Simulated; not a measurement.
# CdTe (zincblende): how the settings move a single-point run

Question: which choices in the input matter for CdTe (zincblende)?

Program: an electronic-structure code. Level of theory: reference: DFT PBE, spin-orbit coupling, plane waves, PAW. These are calculated values, not measurements.

4 further runs of the same task are left out: 2 that didn't finish, 2 set aside as unsound or not needed. Runs told in other sessions of the task aren't counted.

## Step 1: Starting point

Symmetry: F-43m, No. 216, cubic system. Conventional cell: a = 6.619 Å, b = 6.619 Å, c = 6.619 Å, α = 90.00°, β = 90.00°, γ = 90.00°. Around Cd (site symmetry -43m) lie 4 Te at 2.87 Å. Te (site symmetry -43m) has 4 Cd at 2.87 Å in its first shell of neighbours.

Structure file:

```
Cd Te
1.0
     0.00000    3.30947    3.30947
     3.30947    0.00000    3.30947
     3.30947    3.30947    0.00000
Cd Te
1 1
Direct
  0.00000 0.00000 0.00000
  0.25000 0.25000 0.25000
```

## Step 2: The reference run

File input.yaml:

```yaml
crystal:
  lattice:
    - [0.0, 3.3094743502, 3.3094743502]
    - [3.3094743502, 0.0, 3.3094743502]
    - [3.3094743502, 3.3094743502, 0.0]
  atoms:
    - { symbol: Cd, position: [0.0, 0.0, 0.0] }
    - { symbol: Te, position: [0.25, 0.25, 0.25] }
basis:
  ecutwfc: 420
  ecutrho_ratio: 4
kpoints:
  mp_grid: { grid: [10, 10, 10] }
hamiltonian:
  xc: pbe
scf:
  occupations: { method: gaussian, width: 0.05 }
output:
  forces: true
  stress: true
  eigenvalues: true
  populations: true
magnetization:
  noncollinear: true
  spin_orbit: true
```

Started as:

```sh
dft run input.yaml --threads 4 --pin off --max-ram 7168MiB --backend cpu --events-out ev --progress --plain --runs-dir out
```

From the output:

```text
[...]
Basis set: ecut = 420 eV, 1411 PW (Γ), exchange–correlation on 64×64×64 points (8 copies of the dense FFT grid, shifted against one another)
[...]
Magnetic group: BNS 216.75 (UNI 1577), of the structure as read, at distance tolerance 4.2e-5 Å
k-points: 47 of 1000 (time reversal used)
[...]
SCF iter   1: F=—  HF=-15240.794729 eV  |F-HF|=—  |Δ(HF+E_count)|=         —  Δρ=2.25e-2  dr2=2.53e-1  dr2_m=0.00e0 (ungated)  ethr=3.10e-3  |M|=0.00e0 ∫|m|=0.00e0 μB  |m|>n=0.0e0 m-floor=0.0e0 τ_xc=0.0e0  β_m=0.30  ⟨swp⟩=10.2  Hψ=11290  notcnv=0  defer=2
preconditioner: auto → none  [insulator: Δε(μ)=0.263 eV  Ē_g=11.342 eV  σ=0.050 eV  W_gap=1.00  n_scr=14 (ndim 8)  ℏωp=18.5 eV  f_vac=0.180  D(μ)=0.00/eV (n_scr^D=0)  ε∞_Penn≈3.7]
SCF iter   2: F=—  HF=-15240.746910 eV  |F-HF|=—  |Δ(HF+E_count)|=   4.78e-2  Δρ=1.23e-2  dr2=7.73e-2  dr2_m=0.00e0 (ungated)  ethr=7.04e-4  |M|=0.00e0 ∫|m|=0.00e0 μB  |m|>n=0.0e0 m-floor=0.0e0 τ_xc=0.0e0  β_m=0.45  ⟨swp⟩=2.8  Hψ=3347  notcnv=0  defer=156
[...]
SCF iter   6: F=—  HF=-15240.741188 eV  |F-HF|=—  |Δ(HF+E_count)|=   1.22e-5  Δρ=4.06e-5  dr2=5.47e-7  dr2_m=0.00e0 (ungated)  ethr=2.70e-8  |M|=0.00e0 ∫|m|=0.00e0 μB  |m|>n=0.0e0 m-floor=0.0e0 τ_xc=0.0e0  β_m=0.71  ⟨swp⟩=2.0  Hψ=3228  notcnv=0  defer=156
SCF iter   7: F=-15240.741189 eV  HF=-15240.741189 eV  |F-HF|=7.93e-9  |Δ(HF+E_count)|=   8.04e-7  Δρ=3.52e-6  dr2=9.49e-9  dr2_m=0.00e0 (ungated)  ethr=2.78e-10  |M|=0.00e0 ∫|m|=0.00e0 μB  |m|>n=0.0e0 m-floor=0.0e0 τ_xc=0.0e0  ⟨swp⟩=10.9  Hψ=9176  notcnv=0
[...]
SCF converged after 7 iterations
Magnetization: |M| = 0.0000 μB,  M = (+0.0000, +0.0000, +0.0000) μB
[...]
Free energy (F): -15240.741189 eV
[...]
E sigma→0 (E₀):  -15240.741189 eV
Fermi energy:    7.030837 eV
[...]
  P = ⅓ Tr σ = 0.0172 GPa (0.172 kbar)
[...]
```

It took 12 s on 4 threads of Arm Neoverse V1, shared host; peak memory 0.73 GiB.

## Step 3: Changed: accuracy high

input.yaml: that of step 2 with these lines changed.

```diff
@@ -20,4 +20,2 @@
   stress: true
-  eigenvalues: true
-  populations: true
 magnetization:
@@ -25 +23,2 @@
   spin_orbit: true
+accuracy: high
```

Started as:

```sh
dft run input.yaml --threads 4 --pin off --max-ram 7168MiB --backend cpu --events-out ev --progress --plain --runs-dir out
```

What it wrote, shortened:

```text
Warning: RAYON_NUM_THREADS=4 ignored (pool sized by the plan → 4); use --threads N
[...]
Pseudopotentials: kind: paw_fr
Pseudopotential: Cd, paw_fr, valence charge 20, recommended cutoff 420 eV (normal), Cd.paw#standard-fr
Pseudopotential: Te, paw_fr, valence charge 16, recommended cutoff 420 eV (normal), Te.paw#standard-fr
Functional definition: PBE
[...]
non-collinear run that drives no moment, with spin-orbit: no starting moment large enough to seed its density (crystal.atoms[].spin), no starting occupations that ask for one, no magnetisation constraint and no magnetic field, so the semilocal B_xc is pinned to zero
Crystal: 2 atoms, lattice volume = 72.495 Å³
Basis set: ecut = 420 eV, 1411 PW (Γ), exchange–correlation on 72×72×72 points (8 copies of the dense FFT grid, shifted against one another)
Bands: 44, of which v1, the nominal top of the filled ones, is band 36 counted from 1 (35 counted from 0)
Symmetry: 24 space group operations + 24 with time reversal
Magnetic group: BNS 216.75 (UNI 1577), of the structure as read, at distance tolerance 4.2e-5 Å
k-points: 47 of 1000 (time reversal used)
Projection manifold: j_resolved (fully-relativistic pseudo-atomic orbitals)
[...]
SCF iter   1: F=—  HF=-15240.794688 eV  |F-HF|=—  |Δ(HF+E_count)|=         —  Δρ=2.25e-2  dr2=2.53e-1  dr2_m=0.00e0 (ungated)  ethr=3.10e-3  |M|=0.00e0 ∫|m|=0.00e0 μB  |m|>n=0.0e0 m-floor=0.0e0 τ_xc=0.0e0  β_m=0.30  ⟨swp⟩=10.2  Hψ=11283  notcnv=0  defer=3
[...]
SCF iter   9: F=-15240.741189 eV  HF=-15240.741189 eV  |F-HF|=1.82e-12  |Δ(HF+E_count)|=  1.93e-10  Δρ=6.80e-8  dr2=1.82e-12  dr2_m=0.00e0 (ungated)  ethr=1.00e-12  |M|=0.00e0 ∫|m|=0.00e0 μB  |m|>n=0.0e0 m-floor=0.0e0 τ_xc=0.0e0  ⟨swp⟩=4.9  Hψ=6433  notcnv=0
[...]
SCF converged after 9 iterations
Magnetization: |M| = 0.0000 μB,  M = (+0.0000, +0.0000, +0.0000) μB
Absolute magnetization: 0.0000 μB (∫|m|)
  site 0: m = (+0.0000, +0.0000, +0.0000) μB, |m| = 0.0000 μB  (R = 1.18 Å)
  site 1: m = (+0.0000, +0.0000, +0.0000) μB, |m| = 0.0000 μB  (R = 1.18 Å)
Free energy (F): -15240.741189 eV
[...]
E sigma→0 (E₀):  -15240.741189 eV
Fermi energy:    7.030912 eV
[...]
--- Forces (eV/Å), atoms counted from 1 ---
  atom   1  Cd     0.00000000    -0.00000000     0.00000000
  atom   2  Te    -0.00000000     0.00000000    -0.00000000
[...]
--- Stress (GPa, compression-positive) ---
        0.017137      -0.000000      -0.000000
       -0.000000       0.017137       0.000000
       -0.000000       0.000000       0.017137
  P = ⅓ Tr σ = 0.0171 GPa (0.171 kbar)
```

Run time: 9.6 s. Hardware: 4 threads of Arm Neoverse V1, shared host; peak memory 0.75 GiB.

The changed input (accuracy level) leaves the energy the same to the digits printed.

## Step 4: Variant: ecutwfc 200 eV, dr2_threshold 1.0e-05

input.yaml: that of step 2 with these lines changed.

```diff
@@ -9,3 +9,3 @@
 basis:
-  ecutwfc: 420
+  ecutwfc: "200 eV"
   ecutrho_ratio: 4
@@ -17,2 +17,3 @@
   occupations: { method: gaussian, width: 0.05 }
+  convergence: { dr2_threshold: 1.0e-05 }
 output:
@@ -20,4 +21,2 @@
   stress: true
-  eigenvalues: true
-  populations: true
 magnetization:
```

Started as:

```sh
dft run input.yaml --threads 4 --pin off --max-ram 7168MiB --backend cpu --events-out ev --progress --plain --runs-dir out
```

What it wrote, shortened:

```text
Warning: basis.ecutwfc = 200 eV is below the records' recommended 420 eV, and the density's cutoff is lower with it unless basis.ecutrho_ratio is high enough to keep the records' density cutoff: compare with a run at a higher cutoff
Warning: basis.ecutrho_ratio = 4 (ecutrho = 800 eV) is below the records' recommended 1680 eV
Warning: scf.convergence.dr2_threshold = 1e-5 eV is looser than this run's default, which is 1e-7 eV or tighter. The error in the forces grows as the threshold's square root, so leave the key out unless less accurate forces are enough
Warning: output.stress: scf.convergence.dr2_threshold = 1e-5 eV is looser than the 2e-10 eV advised for a printed stress (1e-10 eV for each atom of the cell: 2). What an SCF threshold leaves in a stress goes as its square root, and in the free energy as the threshold itself, and one [...]
Warning: RAYON_NUM_THREADS=4 ignored (pool sized by the plan → 4); use --threads N
[...]
[... 4 set-up lines as earlier in the session ...]
[...]
Magnetic group: BNS 216.75 (UNI 1577), of the structure as read, at distance tolerance 4.2e-5 Å
k-points: 47 of 1000 (time reversal used)
Projection manifold: j_resolved (fully-relativistic pseudo-atomic orbitals)
[...]
SCF iter   1: F=—  HF=-15222.132505 eV  |F-HF|=—  |Δ(HF+E_count)|=         —  Δρ=9.00e-2  dr2=2.81e0  dr2_m=0.00e0 (ungated)  ethr=3.10e-3  |M|=0.00e0 ∫|m|=0.00e0 μB  |m|>n=0.0e0 m-floor=0.0e0 τ_xc=0.0e0  β_m=0.30  ⟨swp⟩=9.6  Hψ=10428  notcnv=0  defer=3
[...]
SCF iter   7: F=-15220.269537 eV  HF=-15220.269537 eV  |F-HF|=3.43e-8  |Δ(HF+E_count)|=   3.91e-6  Δρ=8.78e-6  dr2=4.98e-8  dr2_m=0.00e0 (ungated)  ethr=2.78e-8  |M|=0.00e0 ∫|m|=0.00e0 μB  |m|>n=0.0e0 m-floor=0.0e0 τ_xc=0.0e0  ⟨swp⟩=3.0  Hψ=4797  notcnv=0
[...]
SCF converged after 7 iterations
Magnetization: |M| = 0.0000 μB,  M = (+0.0000, +0.0000, +0.0000) μB
Absolute magnetization: 0.0000 μB (∫|m|)
  site 0: m = (+0.0000, +0.0000, +0.0000) μB, |m| = 0.0000 μB  (R = 1.18 Å)
  site 1: m = (+0.0000, +0.0000, +0.0000) μB, |m| = 0.0000 μB  (R = 1.18 Å)
Free energy (F): -15220.269537 eV
[...]
E sigma→0 (E₀):  -15220.269536 eV
Entropy (-TS):   -0.000003 eV (-0.002 meV/atom)
Fermi energy:    6.917981 eV
[...]
--- Forces (eV/Å), atoms counted from 1 ---
  atom   1  Cd     0.00000000    -0.00000000     0.00000000
  atom   2  Te    -0.00000000     0.00000000    -0.00000000
[...]
--- Stress (GPa, compression-positive) ---
       -3.910221      -0.000000      -0.000000
       -0.000000      -3.910221       0.000000
       -0.000000       0.000000      -3.910221
  P = ⅓ Tr σ = -3.9102 GPa (-39.102 kbar)
```

It took 3.1 s on 4 threads of Arm Neoverse V1, shared host; peak memory 0.49 GiB.

Changing the cutoff and convergence setting moves the energy by +10.24 eV/atom, and the pressure goes from 0.0 to -3.9 GPa and the gap on the mesh goes from 0.32 to 0.18 eV. The lower cutoff gives the higher energy: the smaller basis describes the state less well. The log warns that the cutoff is under what these potentials recommend, so the shift is basis error. Cost: 3.1 s against 12 s. The variant is not converged in its settings.

## Step 5: Variant: xc revpbe

input.yaml: that of step 2 with these lines changed.

```diff
@@ -14,3 +14,3 @@
 hamiltonian:
-  xc: pbe
+  xc: revpbe
 scf:
@@ -20,4 +20,2 @@
   stress: true
-  eigenvalues: true
-  populations: true
 magnetization:
```

Started as:

```sh
dft run input.yaml --threads 4 --pin off --max-ram 7168MiB --backend cpu --events-out ev --progress --plain --runs-dir out
```

What it wrote, shortened:

```text
Warning: RAYON_NUM_THREADS=4 ignored (pool sized by the plan → 4); use --threads N
[...]
[... 3 set-up lines as earlier in the session ...]
Functional definition: revPBE
[...]
non-collinear run that drives no moment, with spin-orbit: no starting moment large enough to seed its density (crystal.atoms[].spin), no starting occupations that ask for one, no magnetisation constraint and no magnetic field, so the semilocal B_xc is pinned to zero
Crystal: 2 atoms, lattice volume = 72.495 Å³
Basis set: ecut = 420 eV, 1411 PW (Γ), exchange–correlation on 64×64×64 points (8 copies of the dense FFT grid, shifted against one another)
Bands: 44, of which v1, the nominal top of the filled ones, is band 36 counted from 1 (35 counted from 0)
[...]
SCF iter   7: F=-15252.975400 eV  HF=-15252.975400 eV  |F-HF|=5.35e-8  |Δ(HF+E_count)|=   3.44e-6  Δρ=6.53e-6  dr2=2.04e-8  dr2_m=0.00e0 (ungated)  ethr=2.78e-10  |M|=0.00e0 ∫|m|=0.00e0 μB  |m|>n=0.0e0 m-floor=0.0e0 τ_xc=0.0e0  ⟨swp⟩=5.6  Hψ=7142  notcnv=0
[...]
SCF converged after 7 iterations
Magnetization: |M| = 0.0000 μB,  M = (+0.0000, +0.0000, +0.0000) μB
Absolute magnetization: 0.0000 μB (∫|m|)
  site 0: m = (+0.0000, +0.0000, +0.0000) μB, |m| = 0.0000 μB  (R = 1.18 Å)
  site 1: m = (+0.0000, +0.0000, +0.0000) μB, |m| = 0.0000 μB  (R = 1.18 Å)
Free energy (F): -15252.975400 eV
[...]
E sigma→0 (E₀):  -15252.975400 eV
Fermi energy:    7.171549 eV
[...]
--- Forces (eV/Å), atoms counted from 1 ---
  atom   1  Cd     0.00000000    -0.00000000     0.00000000
  atom   2  Te    -0.00000000     0.00000000     0.00000000
[...]
--- Stress (GPa, compression-positive) ---
        1.128756       0.000000      -0.000000
       -0.000000       1.128756       0.000000
       -0.000000       0.000000       1.128756
  P = ⅓ Tr σ = 1.1288 GPa (11.288 kbar)
```

Run time: 9 s. Hardware: 4 threads of Arm Neoverse V1, shared host; peak memory 0.73 GiB.

After a change of functional the difference of the totals has no physical meaning; the pressure goes from 0.0 to 1.1 GPa and the gap on the mesh goes from 0.32 to 0.43 eV. At this fixed cell a higher pressure means that this functional prefers a larger volume than the reference.

## Step 6: Changed: ecutwfc 300 eV, mp_grid.grid [3, 3, 3], occupations.method fermi_dirac, occupations.width 0.025

input.yaml: that of step 2 with these lines changed.

```diff
@@ -9,6 +9,6 @@
 basis:
-  ecutwfc: 420
+  ecutwfc: "300 eV"
   ecutrho_ratio: 4
 kpoints:
-  mp_grid: { grid: [10, 10, 10] }
+  mp_grid: { grid: [3, 3, 3] }
 hamiltonian:
@@ -16,3 +16,3 @@
 scf:
-  occupations: { method: gaussian, width: 0.05 }
+  occupations: { method: fermi_dirac, width: 0.025 }
 output:
@@ -20,4 +20,2 @@
   stress: true
-  eigenvalues: true
-  populations: true
 magnetization:
```

Started as:

```sh
dft run input.yaml --threads 4 --pin off --max-ram 7168MiB --backend cpu --events-out ev --progress --plain --runs-dir out
```

What it wrote, shortened:

```text
Warning: basis.ecutwfc = 300 eV is below the records' recommended 420 eV, and the density's cutoff is lower with it unless basis.ecutrho_ratio is high enough to keep the records' density cutoff: compare with a run at a higher cutoff
Warning: basis.ecutrho_ratio = 4 (ecutrho = 1200 eV) is below the records' recommended 1680 eV
Warning: RAYON_NUM_THREADS=4 ignored (pool sized by the plan → 4); use --threads N
[...]
[... 4 set-up lines as earlier in the session ...]
[...]
non-collinear run that drives no moment, with spin-orbit: no starting moment large enough to seed its density (crystal.atoms[].spin), no starting occupations that ask for one, no magnetisation constraint and no magnetic field, so the semilocal B_xc is pinned to zero
Crystal: 2 atoms, lattice volume = 72.495 Å³
[...]
SCF iter   7: F=-15240.326268 eV  HF=-15240.326268 eV  |F-HF|=5.44e-9  |Δ(HF+E_count)|=   2.98e-7  Δρ=4.90e-6  dr2=3.14e-8  dr2_m=0.00e0 (ungated)  ethr=2.78e-10  |M|=0.00e0 ∫|m|=0.00e0 μB  |m|>n=0.0e0 m-floor=0.0e0 τ_xc=0.0e0  ⟨swp⟩=4.5  Hψ=533  notcnv=0
[...]
SCF converged after 7 iterations
Magnetization: |M| = 0.0000 μB,  M = (+0.0000, +0.0000, +0.0000) μB
Absolute magnetization: 0.0000 μB (∫|m|)
  site 0: m = (+0.0000, +0.0000, +0.0000) μB, |m| = 0.0000 μB  (R = 1.18 Å)
  site 1: m = (+0.0000, +0.0000, +0.0000) μB, |m| = 0.0000 μB  (R = 1.18 Å)
Free energy (F): -15240.326268 eV
[...]
E sigma→0 (E₀):  -15240.326204 eV
Entropy (-TS):   -0.000127 eV (-0.063 meV/atom)
Fermi energy:    7.093150 eV
[...]
--- Forces (eV/Å), atoms counted from 1 ---
  atom   1  Cd     0.00000000    -0.00000000     0.00000000
  atom   2  Te    -0.00000000     0.00000000     0.00000000
[...]
--- Stress (GPa, compression-positive) ---
        0.734245      -0.000000       0.000000
       -0.000000       0.734245       0.000000
       -0.000000       0.000000       0.734245
  P = ⅓ Tr σ = 0.7342 GPa (7.342 kbar)
```

Run time: 0.85 s. Hardware: 4 threads of Arm Neoverse V1, shared host; peak memory 0.42 GiB.

Changing the cutoff, k-point mesh and smearing moves the energy by +207.5 meV/atom (σ→0 values), and the pressure goes from 0.0 to 0.7 GPa and the gap on the mesh goes from 0.32 to 0.28 eV. More than one kind of setting changed, and this run alone doesn't tell their shares apart. A gap read on a mesh depends on which points the mesh holds, and a coarse mesh shifts the density too. The log warns that the cutoff is under what these potentials recommend, so the shift holds truncation error. Cost: 0.85 s against 12 s. The variant is not converged in its settings.

## Step 7: Side by side

```tsv
run	ending	energy change	pressure (GPa)	gap (eV)	force (eV/Å)	cycles	time
reference	converged	0	0.0	0.32	0.00	7	12 s
1: accuracy high	converged	0.0 meV/atom	0.0	0.32	0.00	9	9.6 s
2: ecutwfc 200 eV, dr2_threshold 1.0e-05	converged	+10.24 eV/atom	-3.9	0.18	0.00	7	3.1 s
3: xc revpbe	converged	not comparable	1.1	0.43	0.00	7	9 s
4: ecutwfc 300 eV, mp_grid.grid [3, 3, 3], occupations.method fermi_dirac, occupations.width 0.025	converged	+207.5 meV/atom (σ→0)	0.7	0.28	0.00	7	0.85 s
```

Residual by cycle in the longest SCF loop of each run; runs are numbered as in the table. The quantity is the density residual dr2, in eV.

```tsv
cycle	reference	run 1	run 2	run 3	run 4
1	0.253	0.253	2.81	0.273	0.255
2	0.0773	0.0773	0.576	0.083	0.0936
3	0.0073	0.0073	0.0395	0.00829	0.00363
4	1.4e-4	1.4e-4	0.00479	1.4e-4	1.2e-4
5	9.7e-6	9.7e-6	2.6e-4	1.4e-5	5.8e-6
6	5.5e-7	5.5e-7	1.0e-5	1.0e-6	2.8e-7
7	9.5e-9	9.4e-9	5.0e-8	2.0e-8	3.1e-8
8	-	1.4e-10	-	-	-
9	-	1.8e-12	-	-	-
```

What this shows: Runs 2 and 4 ran under the cutoff that the potentials recommend, as the log warns, so basis error is mixed into their values. Of the variants the dearest is «accuracy high» (9.6 s), the cheapest «ecutwfc 300 eV, mp_grid.grid [3, 3, 3], occupations.method fermi_dirac, occupations.width 0.025» (0.85 s), on a shared host.

The gaps are Kohn-Sham values of a semilocal functional, not quasiparticle or optical gaps. Such gaps usually fall short of the measured ones.
